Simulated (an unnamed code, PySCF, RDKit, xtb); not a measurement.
# C2H6O2Sn: which of the isomers drawn lies lowest?, part 2 of 2

A sample of isomers of C2H6O2Sn is drawn. Aim: find which of them has the lowest free energy at 298.15 K, then its properties. The sample is small against all isomers, and the most stable one of this formula need not be in it. One structure proposed beforehand is put among the starts (marked given), to see whether the search confirms or beats it.

xtb, the unnamed code and PySCF; isolated molecules. Earlier steps stand in the parts before.

## 10. c136a at MP2/def2-TZVPP

Contents of input.yaml:

```yaml
basis:
  gaussian: {orbitals: def2-TZVPP}
crystal:
  periodic: [false, false, false]
  atoms:
    - {symbol: C, position_ang: [-2.391516, -0.726211, -0.671187]}
    - {symbol: C, position_ang: [-1.363773, -1.348900, 0.257865]}
    - {symbol: O, position_ang: [-0.779096, -2.490194, -0.291280]}
    - {symbol: O, position_ang: [1.014183, -0.601256, -1.807717]}
    - {symbol: Sn, position_ang: [0.708205, -2.571726, -1.637695]}
    - {symbol: H, position_ang: [-1.912297, -0.368468, -1.597236]}
    - {symbol: H, position_ang: [-2.898321, 0.128837, -0.196556]}
    - {symbol: H, position_ang: [-3.152363, -1.471095, -0.949132]}
    - {symbol: H, position_ang: [-0.604700, -0.582735, 0.530411]}
    - {symbol: H, position_ang: [-1.851497, -1.632170, 1.209522]}
    - {symbol: H, position_ang: [0.471194, -0.026888, -1.254495]}
correlation: {method: mp2, frozen_orbitals: {C: 1, H: 0, Sn: 4, O: 1}}
```

The run is started by

```console
$ dft run input.yaml --threads 2 --pin off --max-ram 5220MiB --events-out events.jsonl --progress --plain --runs-dir runs
```

The log of the run:

```text
Warning: RAYON_NUM_THREADS=2 ignored (pool sized by the plan → 2); use --threads N
Functional definition: HF
  name "HF"
  exchange = exact_x
  correlation = 0
1724 factors; integrals over basis functions are off by at most 1.0e-3 eV
mean field evaluation 1: about -12032.5986 eV, gradient 5.7e1 eV
mean field evaluation 2: about -12032.8466 eV, gradient 5.7e1 eV
mean field evaluation 4: about -12039.4610 eV, gradient 4.6e0 eV
mean field evaluation 8: about -12039.5639 eV, gradient 3.6e-1 eV
mean field evaluation 16: about -12039.5647 eV, gradient 1.3e-6 eV
mean field -12039.56474893 eV, -442.4458438129 hartree, gradient 1.3e-6 eV, S^2 0.000000; 0 other end points of the search recorded, 0 dependent functions left out
8 core orbitals not correlated: weight in the atoms' cores, before any rotation towards them, 1.000 or more for the frozen orbitals, at most 0.000 for the correlated occupied ones
reference -12039.56474893 eV, -442.4458438129 hartree; 20, 20 occupied and 230, 230 virtual orbitals, 1724 factors
second order -31.19571593 eV of doubles, -0.00000000 eV of singles
Total energy: -12070.76046485 eV, -443.5922652281 hartree
```

Run time: 7.2 s. Hardware: 2 threads of Arm Neoverse V2, shared host; peak memory 0.72 GiB.

## 11. c483a at CCSD(T)/def2-SVP

Contents of input.yaml:

```yaml
crystal:
  periodic: [false, false, false]
  atoms:
    - {symbol: C, position_ang: [-0.696886, 1.397334, -0.827152]}
    - {symbol: C, position_ang: [0.329878, -1.283339, 1.188682]}
    - {symbol: O, position_ang: [0.374585, 0.966355, -1.600419]}
    - {symbol: O, position_ang: [1.203099, -1.491326, 0.127421]}
    - {symbol: Sn, position_ang: [1.671643, -0.551749, -1.571502]}
    - {symbol: H, position_ang: [-1.317737, 0.570552, -0.432740]}
    - {symbol: H, position_ang: [-1.360443, 2.042622, -1.431867]}
    - {symbol: H, position_ang: [-0.367208, 1.999552, 0.041868]}
    - {symbol: H, position_ang: [-0.687375, -1.663164, 0.970796]}
    - {symbol: H, position_ang: [0.690214, -1.824868, 2.082718]}
    - {symbol: H, position_ang: [0.225430, -0.218970, 1.472796]}
basis:
  gaussian:
    orbitals: def2-SVP
correlation:
  method: ccsd_t
  frozen_orbitals: {C: 1, H: 0, Sn: 4, O: 1}
```

The run is started by

```console
$ dft run input.yaml --threads 2 --pin off --max-ram 5220MiB --events-out events.jsonl --progress --plain --runs-dir runs
```

The log of the run, cut to the lines that bear on the results:

```text
Warning: RAYON_NUM_THREADS=2 ignored (pool sized by the plan → 2); use --threads N
[... 2 set-up lines as earlier in the session ...]
[...]
1204 factors; integrals over basis functions are off by at most 1.2e-3 eV
[...]
mean field -12031.10373344 eV, -442.1349072290 hartree, gradient 1.7e-6 eV, S^2 0.000000; 0 other end points of the search recorded, 0 dependent functions left out
8 core orbitals not correlated: weight in the atoms' cores, before any rotation towards them, 1.000 or more for the frozen orbitals, at most 0.000 for the correlated occupied ones
reference -12031.10373344 eV, -442.1349072290 hartree; 20, 20 occupied and 84, 84 virtual orbitals, 1204 factors
second order -20.44223211 eV of doubles, -0.00000000 eV of singles
cycle   1  -20.86466145 eV  change   -4.2e-1 eV  update   1.4e-1
[...]
cycle  10  -21.66661572 eV  change    7.5e-6 eV  update   2.4e-5
perturbative correction -0.62405143 eV, -0.0229334671 hartree
Total energy: -12053.39440059 eV, -442.9540741376 hartree
```

Wall time 18 s (2 threads of Arm Neoverse V2, shared host); peak memory 0.67 GiB.

## 12. Putting it together

Energies in kcal/mol from c136a; G adds the thermal terms to the CCSD(T)/def2-SVP + MP2/def2-TZVPP - MP2/def2-SVP energy. The columns left of the relaxed level are at the tight-binding geometries.

| label | SMILES | spin | GFN2-xTB | HF/STO-3G | r2SCAN-D4/def2-SVP | PBE0-D4/def2-SVP | HF/def2-SVP | MP2/def2-SVP | CCSD(T)/def2-SVP + MP2/def2-TZVPP - MP2/def2-SVP | G | share at equilibrium | T1 |
| --- | --- | --- | --- | --- | --- | --- | --- | --- | --- | --- | --- | --- |
| c136a | CC[O][Sn][OH] | singlet | 0.0 | 0.0 | 0.0 | 0.0 | 0.0 | 0.0 | 0.0 | 0.0 | 98.3 % | 0.016 |
| c136b | CC[O][Sn][OH] | singlet | -0.3 | 7.4 | 1.6 | 1.9 | 1.8 | 2.5 | 2.4 | 2.4 | 1.7 % | 0.016 |
| c483a | C[O][Sn][O]C | singlet | 13.0 | 34.3 | 23.8 | 16.0 | 13.2 | 18.3 | 18.8 | 18.1 | < 0.1 % | 0.017 |

Lowest found: c136a, `CC[O][Sn][OH]`, a singlet. Bond lengths: C1–C2 1.519 Å, C2–O3 1.395 Å, O3–Sn5 2.008 Å, O4–Sn5 2.001 Å, C1–H6 1.102 Å, C1–H7 1.101 Å, C1–H8 1.100 Å, C2–H9 1.112 Å, C2–H10 1.106 Å, O4–H11 0.965 Å. Some angles: C1–C2–O3 112.2°, C2–O3–Sn5 127.4°, O3–Sn5–O4 97.5°, C1–C2–H9 109.2°, C1–C2–H10 109.4°, O3–C2–H9 112.0°, O3–C2–H10 108.3°, C2–C1–H6 110.7°, C2–C1–H7 111.5°, C2–C1–H8 110.2°.

```xyz
11

C    -2.3915   -0.7262   -0.6712
C    -1.3638   -1.3489    0.2579
O    -0.7791   -2.4902   -0.2913
O     1.0142   -0.6013   -1.8077
Sn    0.7082   -2.5717   -1.6377
H    -1.9123   -0.3685   -1.5972
H    -2.8983    0.1288   -0.1966
H    -3.1524   -1.4711   -0.9491
H    -0.6047   -0.5827    0.5304
H    -1.8515   -1.6322    1.2095
H     0.4712   -0.0269   -1.2545
```

## 13. Density, orbitals and dipole (PBE0/def2-SVPD)

Contents of input.yaml:

```yaml
crystal:
  periodic: [false, false, false]
  atoms:
    - {symbol: C, position_ang: [-2.391516, -0.726211, -0.671187]}
    - {symbol: C, position_ang: [-1.363773, -1.348900, 0.257865]}
    - {symbol: O, position_ang: [-0.779096, -2.490194, -0.291280]}
    - {symbol: O, position_ang: [1.014183, -0.601256, -1.807717]}
    - {symbol: Sn, position_ang: [0.708205, -2.571726, -1.637695]}
    - {symbol: H, position_ang: [-1.912297, -0.368468, -1.597236]}
    - {symbol: H, position_ang: [-2.898321, 0.128837, -0.196556]}
    - {symbol: H, position_ang: [-3.152363, -1.471095, -0.949132]}
    - {symbol: H, position_ang: [-0.604700, -0.582735, 0.530411]}
    - {symbol: H, position_ang: [-1.851497, -1.632170, 1.209522]}
    - {symbol: H, position_ang: [0.471194, -0.026888, -1.254495]}
basis:
  gaussian:
    orbitals: def2-SVPD
output: {forces: true, orbitals: {seedname: orbitals}}
hamiltonian:
  xc: {name: PBE0}
```

The run is started by

```console
$ dft run input.yaml --threads 2 --pin off --max-ram 5220MiB --events-out events.jsonl --progress --plain --runs-dir runs
```

The log of the run, cut to the lines that bear on the results:

```text
Warning: RAYON_NUM_THREADS=2 ignored (pool sized by the plan → 2); use --threads N
[... 2 set-up lines as earlier in the session ...]
[...]
1748 factors; integrals over basis functions are off by at most 9.1e-4 eV
[...]
mean field -12087.44560314 eV, -444.2054327504 hartree, gradient 1.3e-5 eV, S^2 0.000000; 0 other end points of the search recorded, 0 dependent functions left out
[...]
reference -12087.44563766 eV, -444.2054340191 hartree; 28, 28 occupied and 138, 138 virtual orbitals, 1748 factors
Total energy: -12087.44563766 eV, -444.2054340191 hartree
Atom 0 at    -2.391516    -0.726211    -0.671187 Å, force    -0.048031     0.000628    -0.090140 eV/Å
Atom 1 at    -1.363773    -1.348900     0.257865 Å, force    -0.102297     0.182089     0.140828 eV/Å
Atom 2 at    -0.779096    -2.490194    -0.291280 Å, force    -0.022818    -0.090992     0.052865 eV/Å
Atom 3 at     1.014183    -0.601256    -1.807717 Å, force     0.038507     0.314931     0.026144 eV/Å
Atom 4 at     0.708205    -2.571726    -1.637695 Å, force     0.041711    -0.259272    -0.045475 eV/Å
Atom 5 at    -1.912297    -0.368468    -1.597236 Å, force    -0.059286    -0.009890     0.033937 eV/Å
Atom 6 at    -2.898321     0.128837    -0.196556 Å, force     0.037825    -0.035394     0.005894 eV/Å
Atom 7 at    -3.152363    -1.471095    -0.949132 Å, force     0.027662     0.035594     0.028330 eV/Å
Atom 8 at    -0.604700    -0.582735     0.530411 Å, force    -0.024335    -0.087707    -0.019705 eV/Å
Atom 9 at    -1.851497    -1.632170     1.209522 Å, force     0.043492    -0.013372    -0.058456 eV/Å
Atom 10 at     0.471194    -0.026888    -1.254495 Å, force     0.067570    -0.036616    -0.074223 eV/Å
Dipole moment:    -0.055587    -0.091950     0.021789 e Å
```

Run time: 6 s. Hardware: 2 threads of Arm Neoverse V2, shared host; peak memory 0.51 GiB.

## 14. Electronic excitations (TD-CAM-B3LYP/def2-SVPD)

An in-house driver calls PySCF's response routines at TD-CAM-B3LYP/def2-SVPD; it has no typed input.

The log of the run:

```text
coarse grid: 43584 points
cycle   1  E = -441.4068518532  dE = -2.022e+01  |g| = 2.915e+00  |ddm| = 1.304e+01
cycle   2  E = -359.7291931337  dE =  8.168e+01  |g| = 1.226e+01  |ddm| = 7.075e+01
cycle   3  E = -444.2258342848  dE = -8.450e+01  |g| = 7.014e-01  |ddm| = 7.069e+01
cycle   4  E = -444.2349931058  dE = -9.159e-03  |g| = 7.768e-01  |ddm| = 2.003e+00
cycle   5  E = -444.3425287051  dE = -1.075e-01  |g| = 1.626e-01  |ddm| = 7.807e-01
cycle   6  E = -444.3470134300  dE = -4.485e-03  |g| = 5.363e-02  |ddm| = 2.445e-01
cycle   7  E = -444.3477259832  dE = -7.126e-04  |g| = 1.522e-02  |ddm| = 6.619e-02
cycle   8  E = -444.3477944855  dE = -6.850e-05  |g| = 1.033e-02  |ddm| = 3.459e-02
cycle   9  E = -444.3478158085  dE = -2.132e-05  |g| = 2.114e-03  |ddm| = 1.209e-02
cycle  10  E = -444.3478171352  dE = -1.327e-06  |g| = 5.886e-04  |ddm| = 3.767e-03
final grid: 91112 points
cycle  11  E = -444.3478504883  dE = -1.696e-07  |g| = 6.508e-04  |ddm| = 5.232e-03
cycle  12  E = -444.3478503817  dE =  1.066e-07  |g| = 1.064e-03  |ddm| = 1.545e-03
cycle  13  E = -444.3478505963  dE = -2.146e-07  |g| = 7.156e-05  |ddm| = 9.296e-04
cycle  14  E = -444.3478505985  dE = -2.201e-09  |g| = 4.338e-05  |ddm| = 1.594e-04
cycle  15  E = -444.3478505994  dE = -8.999e-10  |g| = 2.264e-05  |ddm| = 1.136e-04
converged SCF energy = -444.3478505994

Static polarisability (au): isotropic 72.723, principal 62.411 70.127 85.631

Singlet excitations
state   eV       nm        f      main configurations
  1   4.6010    269.5   0.03541   H->L 0.92
  2   5.0738    244.4   0.04444   H-2->L 0.69, H-1->L 0.23
  3   5.1142    242.4   0.04307   H-1->L 0.72, H-2->L 0.20
  4   6.0792    203.9   0.01168   H-3->L 0.89
  5   6.6179    187.3   0.04570   H->L+1 0.55, H-1->L+1 0.36
  6   6.7020    185.0   0.05234   H-1->L+1 0.54, H->L+1 0.31
  7   6.9388    178.7   0.02294   H-4->L 0.68, H-1->L+2 0.17
  8   6.9978    177.2   0.01301   H-1->L+2 0.65, H-4->L 0.17

Triplet excitations (Tamm-Dancoff, eV): 3.5518 4.3310 4.6706
```

The roots found:

| excited state | energy (eV) | strength |
| --- | --- | --- |
| 1 | 4.601 | 0.0354 |
| 2 | 5.074 | 0.0444 |
| 3 | 5.114 | 0.0431 |
| 4 | 6.079 | 0.0117 |
| 5 | 6.618 | 0.0457 |
| 6 | 6.702 | 0.0523 |
| 7 | 6.939 | 0.0229 |
| 8 | 6.998 | 0.0130 |

## 15. The cation at the same geometry (PBE0/def2-SVPD)

input.yaml, as its differences from that of step 13:

```diff
@@ -1 +1,3 @@
+basis:
+  gaussian: {orbitals: def2-SVPD}
 crystal:
@@ -14,7 +16,4 @@
     - {symbol: H, position_ang: [0.471194, -0.026888, -1.254495]}
-basis:
-  gaussian:
-    orbitals: def2-SVPD
-output: {forces: true, orbitals: {seedname: orbitals}}
-hamiltonian:
-  xc: {name: PBE0}
+total_charge: 1
+magnetization: {spin_polarized: true, initial_magnetization: 1}
+hamiltonian: {xc: pbe0}
```

The run is started by

```console
$ dft run input.yaml --threads 2 --pin off --max-ram 5220MiB --events-out events.jsonl --progress --plain --runs-dir runs
```

The log of the run:

```text
Warning: RAYON_NUM_THREADS=2 ignored (pool sized by the plan → 2); use --threads N
[... 2 set-up lines as earlier in the session ...]
  parameter a = 0.25
  parameter kappa = 0.804
  parameter beta = 0.06672455060314922
  exchange = (1 - a)*pbe_x(kappa = kappa, mu = beta*pi^2/3) + a*exact_x
  correlation = pbe_c(beta = beta)
1507 factors; their error is unknown
mean field evaluation 1: about -12051.1340 eV, gradient 7.7e1 eV
mean field evaluation 2: about -11876.7275 eV, gradient 1.8e2 eV
mean field evaluation 4: about -12067.7086 eV, gradient 4.9e1 eV
mean field evaluation 8: about -12077.7925 eV, gradient 1.5e0 eV
mean field evaluation 16: about -12077.8920 eV, gradient 5.3e-2 eV
mean field evaluation 32: about -12077.8947 eV, gradient 6.0e-6 eV
mean field -12077.89466315 eV, -443.8544421798 hartree, gradient 6.0e-6 eV, S^2 0.760559; 4 other end points of the search recorded, 0 dependent functions left out
reference -12077.89469846 eV, -443.8544434773 hartree; 28, 27 occupied and 138, 139 virtual orbitals, 1507 factors
Total energy: -12077.89469846 eV, -443.8544434773 hartree
```

It took 23 s on 2 threads of Arm Neoverse V2, shared host; peak memory 0.83 GiB.

Difference from the parent: 9.55 eV.

## 16. The anion at the same geometry (PBE0/def2-SVPD)

input.yaml, as its differences from that of step 15:

```diff
@@ -16,4 +16,5 @@
     - {symbol: H, position_ang: [0.471194, -0.026888, -1.254495]}
-total_charge: 1
 magnetization: {spin_polarized: true, initial_magnetization: 1}
+scf: {lower_state_search: "off"}
+total_charge: -1
 hamiltonian: {xc: pbe0}
```

The run is started by

```console
$ dft run input.yaml --threads 2 --pin off --max-ram 5220MiB --events-out events.jsonl --progress --plain --runs-dir runs
```

The log of the run, cut to the lines that bear on the results:

```text
Warning: RAYON_NUM_THREADS=2 ignored (pool sized by the plan → 2); use --threads N
[... 2 set-up lines as earlier in the session ...]
[...]
1507 factors; their error is unknown
[...]
mean field -12087.76942298 eV, -444.2173329101 hartree, gradient 5.2e-6 eV, S^2 0.754921; 0 other end points of the search recorded, 0 dependent functions left out
reference -12087.76945944 eV, -444.2173342501 hartree; 29, 28 occupied and 137, 138 virtual orbitals, 1507 factors
Total energy: -12087.76945944 eV, -444.2173342501 hartree
Checks for a lower state left out: stability, starts, cluster_reference, orbital_swaps, neighbouring_geometries, increment
```

It took 4.8 s on 2 threads of Arm Neoverse V2, shared host; peak memory 0.51 GiB.

Parent less the species with the added electron: 0.32 eV.

## 17. The triplet at the same geometry (PBE0/def2-SVPD)

input.yaml, as its differences from that of step 16:

```diff
@@ -1,3 +1,4 @@
 basis:
-  gaussian: {orbitals: def2-SVPD}
+  gaussian:
+    orbitals: def2-SVPD
 crystal:
@@ -16,5 +17,6 @@
     - {symbol: H, position_ang: [0.471194, -0.026888, -1.254495]}
-magnetization: {spin_polarized: true, initial_magnetization: 1}
-scf: {lower_state_search: "off"}
-total_charge: -1
-hamiltonian: {xc: pbe0}
+magnetization:
+  spin_polarized: true
+  initial_magnetization: 2
+hamiltonian:
+  xc: pbe0
```

The run is started by

```console
$ dft run input.yaml --threads 2 --pin off --max-ram 5220MiB --events-out events.jsonl --progress --plain --runs-dir runs
```

The log of the run, cut to the lines that bear on the results:

```text
Warning: RAYON_NUM_THREADS=2 ignored (pool sized by the plan → 2); use --threads N
[... 7 set-up lines as earlier in the session ...]
1507 factors; their error is unknown
mean field evaluation 1: about -12071.5361 eV, gradient 5.4e1 eV
mean field evaluation 2: about -12017.0086 eV, gradient 1.2e2 eV
mean field evaluation 4: about -12083.5296 eV, gradient 9.3e0 eV
mean field evaluation 8: about -12083.8806 eV, gradient 3.2e-1 eV
mean field evaluation 16: about -12083.9585 eV, gradient 5.0e-3 eV
mean field evaluation 32: about -12083.9585 eV, gradient 3.5e-5 eV
mean field -12083.95845554 eV, -444.0772824399 hartree, gradient 7.4e-6 eV, S^2 2.004720; 6 other end points of the search recorded, 0 dependent functions left out
reference -12083.95849000 eV, -444.0772837062 hartree; 29, 27 occupied and 137, 139 virtual orbitals, 1507 factors
Total energy: -12083.95849000 eV, -444.0772837062 hartree
```

It took 15 s on 2 threads of Arm Neoverse V2, shared host; peak memory 0.58 GiB.

It lies 3.49 eV above the singlet.

## 18. Outcome

This closing draws on all 2 parts.

```
                                           quantity                                                                     value
                             lowest structure found                                                    CC[O][Sn][OH], singlet
                                      next finalist                          CC[O][Sn][OH], singlet, 2.4 kcal/mol higher in G
          share at equilibrium, among the finalists                                                                    98.3 %
                                             funnel  45 starts, 43 minima at GFN2-xTB, 12 screening runs, 3 relaxed, 3 ranked
                     dipole moment (PBE0/def2-SVPD)                                                                    0.53 D
                       HOMO energy (PBE0/def2-SVPD)                                                                  -7.65 eV
                       LUMO energy (PBE0/def2-SVPD)                                                                  -2.07 eV
                     HOMO–LUMO gap (PBE0/def2-SVPD)                                                                   5.58 eV
         lowest excitation (TD-CAM-B3LYP/def2-SVPD)                                                       4.60 eV (f = 0.035)
       strongest of the states computed, same level                                                       6.70 eV (f = 0.052)
lowest triplet excitation, same level, Tamm-Dancoff                                                                   3.55 eV
                         vertical ionisation energy                                                                   9.55 eV
                         vertical electron affinity                                                                   0.32 eV
                      vertical triplet less singlet                                                                  +3.49 eV
```

`CC[O][Sn][OH]` comes out lowest. The next finalist is drawn with the same bonds. GFN2-xTB, HF/STO-3G, r2SCAN-D4/def2-SVP, PBE0-D4/def2-SVP, HF/def2-SVP and MP2/def2-SVP already put its bonding pattern lowest among the structures in one piece. Spin-orbit coupling, which matters for elements this heavy, is left out. 2 minima inside the window were never screened. The search beats the structure proposed beforehand. The search is not exhaustive (a finite list of starts, one conformer a finalist), so a lower isomer can't be ruled out.
